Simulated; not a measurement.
# LuH3: further runs on the relaxed cell, part 4 of 4

The task, for LuH3: relax it again with other functionals.

DFT PBE, scalar-relativistic, plane waves, PAW. The steps go on from the part before. Steps at another level of theory say so in their titles or inputs.

### Step 5. The cell under r2SCAN

Input file input.yaml:

```yaml
crystal:
  lattice:
    - [0.0, 2.5035825193, 2.5035825193]
    - [2.5035825193, 0.0, 2.5035825193]
    - [2.5035825193, 2.5035825193, 0.0]
  atoms:
    - { symbol: Lu, position: [0.0, 0.0, 0.0] }
    - { symbol: H, position: [0.75, 0.75, 0.75] }
    - { symbol: H, position: [0.25, 0.25, 0.25] }
    - { symbol: H, position: [0.5, 0.5, 0.5] }
basis:
  ecutwfc: 500
kpoints:
  mp_grid: { grid: [14, 14, 14] }
hamiltonian:
  xc: r2scan
scf:
  occupations: { method: gaussian, width: 0.1 }
output:
  forces: true
  stress: true
  eigenvalues: true
relax:
  adjacent_minimum: "off"
  f_tol: 0.005
  max_steps: 50
  cell: { stress_tol: 0.05 }
```

Run with:

```console
$ dft run input.yaml --threads 1 --pin off --max-ram 2560MiB --backend cpu --events-out ev --progress --plain --runs-dir out
```

Output:

```text
Warning: RAYON_NUM_THREADS=1 ignored (pool sized by the plan → 1); use --threads N
Engine: dft, x86_64-unknown-linux-gnu
Pseudopotentials: kind: paw
Pseudopotential: Lu, paw, valence charge 25, recommended cutoff 500 eV (meta_gga), Lu.paw
Pseudopotential: H, paw, valence charge 1, recommended cutoff 500 eV (meta_gga), H.paw
Functional definition: r2SCAN
  parameter k0 = 0.174
  parameter k1 = 0.065
  parameter a1 = 4.9479
  exchange = r2scan_x(k0 = k0, k1 = k1, a1 = a1)
  correlation = r2scan_c
Crystal: 4 atoms, lattice volume = 31.385 Å³
Basis set: ecut = 500 eV, 821 PW (Γ), exchange–correlation on 108×108×108 points (64 copies of the dense FFT grid, shifted against one another)
Bands: 18, of which v1, the nominal top of the filled ones, is band 14 counted from 1 (13 counted from 0)
Symmetry: 48 space group operations
Space group: Fm-3m (ITA 225), of the structure as read, at distance tolerance 3.2e-5 Å
k-points: 104 of 2744
Non-local potential: Lu, projectors of the file, l = 0: 3, l = 1: 2, l = 2: 2, l = 3: 3
Non-local potential: H, projectors of the file, l = 0: 2, l = 1: 1
PAW form: soft (Blöchl's): semilocal exchange-correlation on the pseudo side does not see the compensation charge
PAW frozen core: Lu, regenerated for the run's functional (the file was generated under x = pbe(κ = 0.804, μ = 0.2195149727645171), c = pbe(β = 0.06672455060314922))
PAW one-centre angular grid: Lu, 974 points (default); XC on 160 Gauss nodes
PAW one-centre angular grid: H, 302 points (default); XC on 160 Gauss nodes
Initial density: superposition of atomic densities (neutral atoms: chi_scale 0, normalization atom), corrected by the library's trained network
Initial wavefunctions: pseudopotential atomic-orbital guess
Functional: x = r2scan, c = r2scan; τ floored in thin density (d = 2e-4 eV/Å³)
SCF iter   1: F=—  HF=-14793.790740 eV  |F-HF|=—  |Δ(HF+E_count)|=         —  Δρ=1.05e-2  dr2=2.07e-2  dr2_τ=2.19e-2  ethr=1.77e-3  ⟨swp⟩=4.7  Hψ=8632  notcnv=0
preconditioner: auto → Kerker (q_TF=auto, 2.677 Å⁻¹)  [metal: Δε(μ)=0.061 eV  Ē_g=15.007 eV  σ=0.100 eV  W_gap=0.31  n_scr=14 (ndim 8)  ℏωp=33.8 eV  f_vac=0.000  D(μ)=0.27/eV (n_scr^D=0)]
SCF iter   2: F=—  HF=-14793.842471 eV  |F-HF|=—  |Δ(HF+E_count)|=   5.17e-2  Δρ=9.26e-3  dr2=2.19e-2  dr2_τ=2.75e-3  ethr=7.40e-5  ⟨swp⟩=2.3  Hψ=4609  notcnv=0
SCF iter   3: F=—  HF=-14793.833318 eV  |F-HF|=—  |Δ(HF+E_count)|=   9.15e-3  Δρ=6.34e-3  dr2=1.02e-2  dr2_τ=2.31e-4  ethr=7.40e-5  ⟨swp⟩=2.0  Hψ=3560  notcnv=0
SCF iter   4: F=—  HF=-14793.832282 eV  |F-HF|=—  |Δ(HF+E_count)|=   1.04e-3  Δρ=1.31e-3  dr2=4.13e-4  dr2_τ=2.87e-4  ethr=3.63e-5  ⟨swp⟩=2.0  Hψ=3030  notcnv=0
SCF iter   5: F=—  HF=-14793.832682 eV  |F-HF|=—  |Δ(HF+E_count)|=   4.00e-4  Δρ=9.57e-4  dr2=1.22e-4  dr2_τ=1.59e-5  ethr=1.47e-6  ⟨swp⟩=2.0  Hψ=3278  notcnv=0
SCF iter   6: F=—  HF=-14793.832765 eV  |F-HF|=—  |Δ(HF+E_count)|=   8.34e-5  Δρ=1.88e-4  dr2=5.72e-6  dr2_τ=2.24e-6  ethr=4.36e-7  ⟨swp⟩=2.0  Hψ=3331  notcnv=0
SCF iter   7: F=—  HF=-14793.832767 eV  |F-HF|=—  |Δ(HF+E_count)|=   2.57e-6  Δρ=1.46e-4  dr2=5.27e-6  dr2_τ=1.36e-7  ethr=2.04e-8  ⟨swp⟩=2.0  Hψ=2584  notcnv=0
SCF iter   8: F=—  HF=-14793.832767 eV  |F-HF|=—  |Δ(HF+E_count)|=   5.77e-7  Δρ=3.52e-5  dr2=3.79e-7  dr2_τ=1.06e-8  ethr=1.88e-8  ⟨swp⟩=2.0  Hψ=2703  notcnv=0
SCF iter   9: F=-14793.832767 eV  HF=-14793.832767 eV  |F-HF|=6.89e-9  |Δ(HF+E_count)|=   5.16e-8  Δρ=8.78e-6  dr2=2.26e-8  dr2_τ=2.00e-9  ethr=3.57e-10  ⟨swp⟩=5.9  Hψ=9252  notcnv=0
the search or the solves at the SCF's close seem to have found levels that the self-consistency loop had missed (the run counts 1). By its estimate they hold under 1e-12 electrons; where the run keeps them, the occupations were computed again with them
SCF 1 converged in 9 iterations: F = -14793.832767 eV  dr2 = 2.26e-8
relax step   1: F+E_penalty+E_count = -14793.83276685 eV  Δ(F+E_penalty+E_count) = +0.000e0 eV  max|allowed force component| = 1.084e-19 eV/Å  Δτ_max = 0.0000 Å  P = -1.453 GPa  Ω = 31.385 Å³  (9 SCF iters, dr2 threshold 1.00e-7 eV, accepted)
Crystal: 4 atoms, lattice volume = 30.250 Å³
Basis set: ecut = 500 eV, 749 PW (Γ), exchange–correlation on 108×108×108 points (64 copies of the dense FFT grid, shifted against one another)
Initial density: handed on by an earlier stage of this run
Initial wavefunctions: those handed on with the density
iter 1 solved again at ethr=9.47e-6 eV; its pass at ethr=3.10e-3 eV (dr2=2.65e-3 eV) is discarded
SCF iter   1: F=—  HF=-14793.800573 eV  |F-HF|=—  |Δ(HF+E_count)|=         —  Δρ=3.62e-3  dr2=2.65e-3  dr2_τ=1.98e-2  ethr=9.47e-6  ⟨swp⟩=1.9  Hψ=12353  notcnv=0
preconditioner: auto → Kerker (q_TF=auto, 2.693 Å⁻¹)  [metal: Δε(μ)=0.059 eV  Ē_g=14.806 eV  σ=0.100 eV  W_gap=0.30  n_scr=14 (ndim 8)  ℏωp=34.4 eV  f_vac=0.000  D(μ)=0.27/eV (n_scr^D=0)]
SCF iter   2: F=—  HF=-14793.829695 eV  |F-HF|=—  |Δ(HF+E_count)|=   2.91e-2  Δρ=2.23e-3  dr2=1.10e-3  dr2_τ=7.50e-5  ethr=9.46e-6  ⟨swp⟩=2.0  Hψ=3719  notcnv=0
SCF iter   3: F=—  HF=-14793.829491 eV  |F-HF|=—  |Δ(HF+E_count)|=   2.05e-4  Δρ=1.45e-3  dr2=4.93e-4  dr2_τ=1.44e-5  ethr=3.92e-6  ⟨swp⟩=2.0  Hψ=2722  notcnv=0
SCF iter   4: F=—  HF=-14793.829424 eV  |F-HF|=—  |Δ(HF+E_count)|=   6.72e-5  Δρ=4.65e-4  dr2=3.01e-5  dr2_τ=5.42e-6  ethr=1.76e-6  ⟨swp⟩=2.0  Hψ=3331  notcnv=0
SCF iter   5: F=—  HF=-14793.829428 eV  |F-HF|=—  |Δ(HF+E_count)|=   4.50e-6  Δρ=1.93e-4  dr2=7.29e-6  dr2_τ=4.97e-7  ethr=1.08e-7  ⟨swp⟩=2.0  Hψ=3235  notcnv=0
SCF iter   6: F=—  HF=-14793.829433 eV  |F-HF|=—  |Δ(HF+E_count)|=   4.88e-6  Δρ=6.57e-5  dr2=8.46e-7  dr2_τ=4.07e-8  ethr=2.60e-8  ⟨swp⟩=2.0  Hψ=2913  notcnv=0
SCF iter   7: F=-14793.829434 eV  HF=-14793.829434 eV  |F-HF|=1.71e-8  |Δ(HF+E_count)|=   4.76e-7  Δρ=1.82e-5  dr2=6.86e-8  dr2_τ=6.26e-9  ethr=1.43e-9  ⟨swp⟩=6.0  Hψ=9073  notcnv=0
SCF 2 converged in 7 iterations: F = -14793.829434 eV  dr2 = 6.86e-8
relax step   2: F+E_penalty+E_count = -14793.82943354 eV  Δ(F+E_penalty+E_count) = +3.333e-3 eV  max|allowed force component| = 2.927e-18 eV/Å  Δτ_max = 0.0000 Å  P = +2.646 GPa  Ω = 30.250 Å³  energy of the carried Pulay correction = +4.648e-4 eV  (7 SCF iters, dr2 threshold 4.00e-7 eV, rejected (line search))
Crystal: 4 atoms, lattice volume = 30.973 Å³
iter 1 solved again at ethr=4.38e-6 eV; its pass at ethr=3.10e-3 eV (dr2=1.23e-3 eV) is discarded
SCF iter   1: F=—  HF=-14793.824239 eV  |F-HF|=—  |Δ(HF+E_count)|=         —  Δρ=2.40e-3  dr2=1.21e-3  dr2_τ=8.39e-3  ethr=4.38e-6  ⟨swp⟩=1.7  Hψ=11478  notcnv=0
preconditioner: auto → Kerker (q_TF=auto, 2.683 Å⁻¹)  [metal: Δε(μ)=0.025 eV  Ē_g=14.857 eV  σ=0.100 eV  W_gap=0.14  n_scr=14 (ndim 8)  ℏωp=34.0 eV  f_vac=0.000  D(μ)=0.24/eV (n_scr^D=0)]
SCF iter   2: F=—  HF=-14793.835014 eV  |F-HF|=—  |Δ(HF+E_count)|=   1.08e-2  Δρ=1.41e-3  dr2=4.63e-4  dr2_τ=3.50e-5  ethr=4.31e-6  ⟨swp⟩=2.0  Hψ=3331  notcnv=0
SCF iter   3: F=—  HF=-14793.834909 eV  |F-HF|=—  |Δ(HF+E_count)|=   1.05e-4  Δρ=9.73e-4  dr2=2.30e-4  dr2_τ=6.00e-6  ethr=1.65e-6  ⟨swp⟩=2.0  Hψ=2721  notcnv=0
SCF iter   4: F=—  HF=-14793.834874 eV  |F-HF|=—  |Δ(HF+E_count)|=   3.44e-5  Δρ=2.72e-4  dr2=1.04e-5  dr2_τ=2.28e-6  ethr=8.23e-7  ⟨swp⟩=2.0  Hψ=3331  notcnv=0
SCF iter   5: F=—  HF=-14793.834879 eV  |F-HF|=—  |Δ(HF+E_count)|=   4.34e-6  Δρ=1.23e-4  dr2=3.14e-6  dr2_τ=2.32e-7  ethr=3.72e-8  ⟨swp⟩=2.0  Hψ=2903  notcnv=0
SCF iter   6: F=—  HF=-14793.834881 eV  |F-HF|=—  |Δ(HF+E_count)|=   2.59e-6  Δρ=3.99e-5  dr2=3.08e-7  dr2_τ=1.17e-8  ethr=1.12e-8  ⟨swp⟩=2.0  Hψ=3329  notcnv=0
SCF iter   7: F=—  HF=-14793.834882 eV  |F-HF|=—  |Δ(HF+E_count)|=   1.73e-7  Δρ=1.10e-5  dr2=2.42e-8  dr2_τ=1.03e-9  ethr=1.10e-9  ⟨swp⟩=2.0  Hψ=3328  notcnv=0
SCF iter   8: F=—  HF=-14793.834882 eV  |F-HF|=—  |Δ(HF+E_count)|=   6.91e-9  Δρ=2.40e-6  dr2=1.46e-9  dr2_τ=8.15e-11  ethr=8.66e-11  ⟨swp⟩=2.0  Hψ=3330  notcnv=0
SCF iter   9: F=—  HF=-14793.834882 eV  |F-HF|=—  |Δ(HF+E_count)|=  4.51e-10  Δρ=1.24e-6  dr2=3.68e-10  dr2_τ=2.33e-11  ethr=5.21e-12  ⟨swp⟩=2.0  Hψ=2915  notcnv=0
SCF iter  10: F=-14793.834882 eV  HF=-14793.834882 eV  |F-HF|=1.09e-11  |Δ(HF+E_count)|=  2.55e-11  Δρ=1.39e-7  dr2=2.82e-12  dr2_τ=5.65e-13  ethr=1.00e-12  ⟨swp⟩=3.1  Hψ=8108  notcnv=0
the search or the solves at the SCF's close seem to have found levels that the self-consistency loop had missed (the run counts 1). By its estimate they hold under 1e-12 electrons; where the run keeps them, the occupations were computed again with them
SCF 3 converged in 10 iterations: F = -14793.834882 eV  dr2 = 2.82e-12
relax step   3: F+E_penalty+E_count = -14793.83488151 eV  Δ(F+E_penalty+E_count) = -2.115e-3 eV  max|allowed force component| = 1.518e-18 eV/Å  Δτ_max = 0.0000 Å  P = -0.047 GPa  Ω = 30.973 Å³  energy of the carried Pulay correction = +1.668e-4 eV  (10 SCF iters, accepted)
Initial wavefunctions: pseudopotential atomic-orbital guess (no wavefunctions were taken with the density)
iter 1 solved again at ethr=6.29e-9 eV; its pass at ethr=3.10e-3 eV (dr2=1.76e-6 eV) is discarded
SCF iter   1: F=—  HF=-14793.834712 eV  |F-HF|=—  |Δ(HF+E_count)|=         —  Δρ=3.17e-5  dr2=3.05e-8  dr2_τ=2.44e-7  ethr=6.29e-9  ⟨swp⟩=4.2  Hψ=15849  notcnv=0
preconditioner: auto → Kerker (q_TF=auto, 2.683 Å⁻¹)  [metal: Δε(μ)=0.061 eV  Ē_g=14.816 eV  σ=0.100 eV  W_gap=0.32  n_scr=14 (ndim 8)  ℏωp=34.0 eV  f_vac=0.000  D(μ)=0.25/eV (n_scr^D=0)]
SCF iter   2: F=—  HF=-14793.834713 eV  |F-HF|=—  |Δ(HF+E_count)|=   3.91e-7  Δρ=1.69e-5  dr2=9.77e-9  dr2_τ=8.39e-9  ethr=1.09e-10  ⟨swp⟩=2.0  Hψ=3174  notcnv=0
SCF iter   3: F=—  HF=-14793.834713 eV  |F-HF|=—  |Δ(HF+E_count)|=   1.79e-8  Δρ=8.45e-6  dr2=2.69e-9  dr2_τ=1.85e-9  ethr=3.49e-11  ⟨swp⟩=2.0  Hψ=3330  notcnv=0
SCF iter   4: F=—  HF=-14793.834713 eV  |F-HF|=—  |Δ(HF+E_count)|=   4.95e-9  Δρ=7.70e-7  dr2=1.31e-10  dr2_τ=9.85e-12  ethr=9.60e-12  ⟨swp⟩=2.0  Hψ=3227  notcnv=0
SCF iter   5: F=-14793.834713 eV  HF=-14793.834713 eV  |F-HF|=2.18e-11  |Δ(HF+E_count)|=  6.18e-11  Δρ=1.83e-7  dr2=5.00e-12  dr2_τ=2.18e-12  ethr=1.00e-12  ⟨swp⟩=5.0  Hψ=7998  notcnv=0
SCF 4 converged in 5 iterations: F = -14793.834713 eV  dr2 = 5.00e-12
relax step   4: F+E_penalty+E_count = -14793.83471263 eV  Δ(F+E_penalty+E_count) = +1.689e-4 eV  max|allowed force component| = 1.717e-18 eV/Å  Δτ_max = 0.0000 Å  P = -0.051 GPa  Ω = 30.973 Å³  stress off target by 5.13e-2 GPa  SCF on the basis re-selected at this cell (its energy is not comparable with the rows above)  (5 SCF iters)
basis re-selected at this cell: Δ(F+E_penalty+E_count) = +1.689e-4 eV, ΔP = -0.004 GPa vs the last step (what re-selecting the basis moved, of the pressure what is left beyond the Pulay correction that the steps carried, after the strain that the cell walked since its last selection, with what the two solves' SCF thresholds leave and, on support functions, any second-order correction that the steps lacked; it is no measure of the basis error at this ecutwfc). This SCF's stress stands 5.13e-2 GPa from its target on what of the cell is left free (relax.cell.stress_tol is 5.00e-2 GPa) and its largest allowed force component is 1.72e-18 eV/Å (relax.f_tol is 5.00e-3 eV/Å): not within both, so this SCF does not close the relaxation
Crystal: 4 atoms, lattice volume = 30.958 Å³
iter 1 solved again at ethr=3.09e-9 eV; its pass at ethr=3.10e-3 eV (dr2=8.66e-7 eV) is discarded
SCF iter   1: F=—  HF=-14793.834716 eV  |F-HF|=—  |Δ(HF+E_count)|=         —  Δρ=4.73e-5  dr2=4.65e-7  dr2_τ=3.40e-6  ethr=3.09e-9  ⟨swp⟩=2.0  Hψ=11238  notcnv=0
preconditioner: auto → Kerker (q_TF=auto, 2.683 Å⁻¹)  [metal: Δε(μ)=0.061 eV  Ē_g=14.816 eV  σ=0.100 eV  W_gap=0.32  n_scr=14 (ndim 8)  ℏωp=34.0 eV  f_vac=0.000  D(μ)=0.26/eV (n_scr^D=0)]
SCF iter   2: F=—  HF=-14793.834721 eV  |F-HF|=—  |Δ(HF+E_count)|=   4.64e-6  Δρ=2.89e-5  dr2=1.91e-7  dr2_τ=1.31e-8  ethr=1.66e-9  ⟨swp⟩=2.0  Hψ=3331  notcnv=0
SCF iter   3: F=—  HF=-14793.834721 eV  |F-HF|=—  |Δ(HF+E_count)|=   3.69e-8  Δρ=1.91e-5  dr2=8.85e-8  dr2_τ=2.17e-9  ethr=6.81e-10  ⟨swp⟩=2.0  Hψ=2704  notcnv=0
SCF iter   4: F=-14793.834721 eV  HF=-14793.834721 eV  |F-HF|=3.35e-9  |Δ(HF+E_count)|=   9.42e-9  Δρ=6.04e-6  dr2=5.49e-9  dr2_τ=7.77e-10  ethr=2.35e-11  ⟨swp⟩=4.0  Hψ=9541  notcnv=0
SCF 5 converged in 4 iterations: F = -14793.834721 eV  dr2 = 5.49e-9
relax step   5: F+E_penalty+E_count = -14793.83472096 eV  Δ(F+E_penalty+E_count) = -8.330e-6 eV  max|allowed force component| = 2.891e-18 eV/Å  Δτ_max = 0.0000 Å  P = +0.001 GPa  Ω = 30.958 Å³  energy of the carried Pulay correction = +5.999e-6 eV  (4 SCF iters, dr2 threshold 6.58e-9 eV, accepted)
iter 1 solved again at ethr=5.13e-9 eV; its pass at ethr=3.10e-3 eV (dr2=1.44e-6 eV) is discarded
SCF iter   1: F=—  HF=-14793.834716 eV  |F-HF|=—  |Δ(HF+E_count)|=         —  Δρ=6.35e-6  dr2=5.54e-9  dr2_τ=4.06e-10  ethr=5.13e-9  ⟨swp⟩=4.3  Hψ=15946  notcnv=0
preconditioner: auto → Kerker (q_TF=auto, 2.683 Å⁻¹)  [metal: Δε(μ)=0.061 eV  Ē_g=14.817 eV  σ=0.100 eV  W_gap=0.32  n_scr=14 (ndim 8)  ℏωp=34.0 eV  f_vac=0.000  D(μ)=0.26/eV (n_scr^D=0)]
SCF iter   2: F=—  HF=-14793.834716 eV  |F-HF|=—  |Δ(HF+E_count)|=   1.44e-7  Δρ=2.72e-6  dr2=8.03e-10  dr2_τ=1.17e-10  ethr=1.98e-11  ⟨swp⟩=2.0  Hψ=3294  notcnv=0
SCF iter   3: F=—  HF=-14793.834716 eV  |F-HF|=—  |Δ(HF+E_count)|=  2.11e-10  Δρ=2.63e-6  dr2=1.03e-9  dr2_τ=7.00e-11  ethr=2.87e-12  ⟨swp⟩=2.0  Hψ=3328  notcnv=0
SCF iter   4: F=—  HF=-14793.834716 eV  |F-HF|=—  |Δ(HF+E_count)|=  2.00e-10  Δρ=7.43e-7  dr2=1.04e-10  dr2_τ=4.98e-12  ethr=2.87e-12  ⟨swp⟩=2.1  Hψ=2913  notcnv=0
SCF iter   5: F=-14793.834716 eV  HF=-14793.834716 eV  |F-HF|=1.09e-11  |Δ(HF+E_count)|=  4.37e-11  Δρ=2.16e-7  dr2=7.29e-12  dr2_τ=5.50e-13  ethr=1.00e-12  ⟨swp⟩=5.0  Hψ=8034  notcnv=0
SCF 6 converged in 5 iterations: F = -14793.834716 eV  dr2 = 7.29e-12
relax step   6: F+E_penalty+E_count = -14793.83471575 eV  Δ(F+E_penalty+E_count) = +5.214e-6 eV  max|allowed force component| = 2.385e-18 eV/Å  Δτ_max = 0.0000 Å  P = +0.001 GPa  Ω = 30.958 Å³  stress off target by 8.19e-4 GPa  SCF on the basis re-selected at this cell (its energy is not comparable with the rows above)  (5 SCF iters)
basis re-selected at this cell: Δ(F+E_penalty+E_count) = +5.214e-6 eV, ΔP = -0.000 GPa vs the last step (what re-selecting the basis moved, of the pressure what is left beyond the Pulay correction that the steps carried, after the strain that the cell walked since its last selection, with what the two solves' SCF thresholds leave and, on support functions, any second-order correction that the steps lacked; it is no measure of the basis error at this ecutwfc). This SCF's stress stands 8.19e-4 GPa from its target on what of the cell is left free (relax.cell.stress_tol is 5.00e-2 GPa) and its largest allowed force component is 2.39e-18 eV/Å (relax.f_tol is 5.00e-3 eV/Å): within both
SCF converged after 5 iterations
Free energy (F): -14793.834716 eV
Harris-Foulkes:  -14793.834716 eV  (|F-HF|=1.09e-11)
Internal energy: -14793.833440 eV  (E = F + TS)
E sigma→0 (E₀):  -14793.834078 eV
Entropy (-TS):   -0.001276 eV (-0.319 meV/atom)
Fermi energy:    15.643633 eV
--- Per-component energies (eV) ---
  E_band       = 13.081839
  E_kinetic    = 464.416202
  E_local      = -6612.661166  (includes V_loc(G=0)·N_el)
  E_nonlocal   = 572.828659
  E_hartree    = 2771.313020
  E_xc         = -244.741033
  E_vxc        = -333.938217  (∫ρ·V_xc dr)
  E_paw        = -7384.256778  (= ΣΔE_a)
  E_vpaw       = 362.298891  (= ΣTr[D̂ρ^β])
  E_aug_tail   = -0.001409  (compensation charges beyond the density's cutoff)
  E_vtau       = 17.512935  (kinetic-family band-sum trace: ∫τ·v_τ [+ j·A + Jᵃ·Aᵃ] dr)
  E_ewald      = -4361.408459
  E_core_change = 0.677523  (= ΣΔE_core)
  E_smearing   = -0.001276  (= −TS)
  E_closure    = -0.000000  (closes the sum)
  Σ components = -14793.834716   (vs F -14793.834716, Δ=0.00e0)
--- Forces (eV/Å), atoms counted from 1 ---
  atom   1  Lu     0.00000000    -0.00000000    -0.00000000
  atom   2  H      0.00000000    -0.00000000    -0.00000000
  atom   3  H     -0.00000000     0.00000000     0.00000000
  atom   4  H      0.00000000    -0.00000000    -0.00000000
  max |Σ_I F_I| component: 6.51e-19 eV/Å
--- Stress (GPa, compression-positive) ---
        0.000819      -0.000000       0.000000
       -0.000000       0.000819      -0.000000
       -0.000000      -0.000000       0.000819
  P = ⅓ Tr σ = 0.0008 GPa (0.008 kbar)
--- Band table (eV; the first three rows and the last of 104) ---
  k-point 0: bands = ["-43.7054", "-13.5693", "-13.5693", "-13.5693", "3.2417", "8.7656", "9.1312", "9.1312", "9.1312", "9.2192", "9.2192", "9.2192", "13.4333", "15.7865", "15.7865", "15.7865", "16.4383", "18.7422"]
  k-point 1: bands = ["-43.7041", "-13.5953", "-13.5722", "-13.5722", "3.3701", "8.7630", "9.1259", "9.1336", "9.1336", "9.2150", "9.2150", "9.2193", "12.8857", "15.8545", "15.8545", "16.1618", "16.5650", "18.6195"]
  k-point 2: bands = ["-43.7006", "-13.6671", "-13.5804", "-13.5804", "3.7426", "8.7547", "9.1111", "9.1404", "9.1404", "9.2038", "9.2038", "9.2197", "11.9552", "15.6633", "16.0134", "16.0134", "17.9768", "18.3801"]
  k-point 103: bands = ["-43.6711", "-13.9214", "-13.8515", "-13.7353", "8.6005", "8.6671", "8.7288", "9.1396", "9.1506", "9.1518", "9.1782", "9.3321", "9.3635", "9.5180", "16.0382", "20.6353", "20.9275", "20.9537"]
--- Relaxed structure (4 steps of the walk, 3 accepted, 2 SCFs on fresh bases) ---
  F+E_penalty+E_count = -14793.83471575 eV   max|allowed force component| = 2.385e-18 eV/Å   (the final SCF, on the basis selected at the relaxed cell)
  cell:  # Å, volume = 30.9578 Å³
    - [1.7196880611022612e-34, 2.4921837737886374, 2.4921837737886374]
    - [2.4921837737886374, -1.528611609868677e-34, 2.4921837737886374]
    - [2.4921837737886374, 2.4921837737886374, -1.0763973419491934e-33]
  atoms:
    - { symbol: Lu, position: [-3.7352907290561156e-36, 8.768157557980945e-36, -1.7378608546766938e-35] }
    - { symbol: H, position: [0.75, 0.75, 0.75] }
    - { symbol: H, position: [0.25, 0.25, 0.25] }
    - { symbol: H, position: [0.5, 0.5, 0.5] }
```

It took 22 s on 1 thread of Intel Xeon 6975P-C (Granite Rapids), shared host; peak memory 0.49 GiB.

The steps of the relaxation:

| step | E - E(step 1) (eV/cell) | largest force component (eV/Å) | pressure (GPa) | volume (Å³) |
| --- | --- | --- | --- | --- |
| 1 | 0.0000 | 0.0000 | -1.45 | 31.38 |
| 2 | 0.0033 | 0.0000 | 2.65 | 30.25 |
| 3 | -0.0021 | 0.0000 | -0.05 | 30.97 |
| 4 | -0.0019 | 0.0000 | -0.05 | 30.97 |
| 5 | -0.0020 | 0.0000 | 0.00 | 30.96 |
| 6 | -0.0019 | 0.0000 | 0.00 | 30.96 |

Step 1 is the start. Steps 4, 6 each repeat the geometry before them on a plane-wave basis chosen anew, so the energy can jump there without any move. Step 2 was tried and not accepted.

Lengths and angles in the start's conventional setting:

|  | before | after | change |
| --- | --- | --- | --- |
| a (Å) | 5.007 | 4.984 | -0.5 % |
| b (Å) | 5.007 | 4.984 | -0.5 % |
| c (Å) | 5.007 | 4.984 | -0.5 % |
| volume (Å³/atom) | 7.85 | 7.74 | -1.4 % |
| shortest distance (Å) | 2.168 | 2.158 | -0.5 % |
| space group (0.01 Å) | Fm-3m | Fm-3m | same |

The run keeps the 48 symmetry operations of the start, so it could not have lowered the symmetry.

### Step 6. One structure, several functionals

Lengths are those of the vectors of the cell that was run.

| functional | a (Å) | b (Å) | c (Å) | volume (Å³/atom) | against the listed cell | gap on the mesh (eV) |
| --- | --- | --- | --- | --- | --- | --- |
| PBE | 3.541 | 3.541 | 3.541 | 7.85 | -0.2 % | 0.00 |
| PBEsol | 3.491 | 3.491 | 3.491 | 7.52 | -4.3 % | 0.00 |
| PBE+D3(BJ) | 3.497 | 3.497 | 3.497 | 7.56 | -3.9 % | 0.00 |
| LDA | 3.456 | 3.456 | 3.456 | 7.30 | -7.2 % | 0.00 |
| r2SCAN | 3.524 | 3.524 | 3.524 | 7.74 | -1.6 % | 0.00 |

### Step 7. Conclusions

This closing draws on all 4 parts.

The volumes rise in the order LDA, PBEsol, PBE+D3(BJ), r2SCAN, PBE, over 7.5 %. Spin-orbit coupling is left out for Lu.
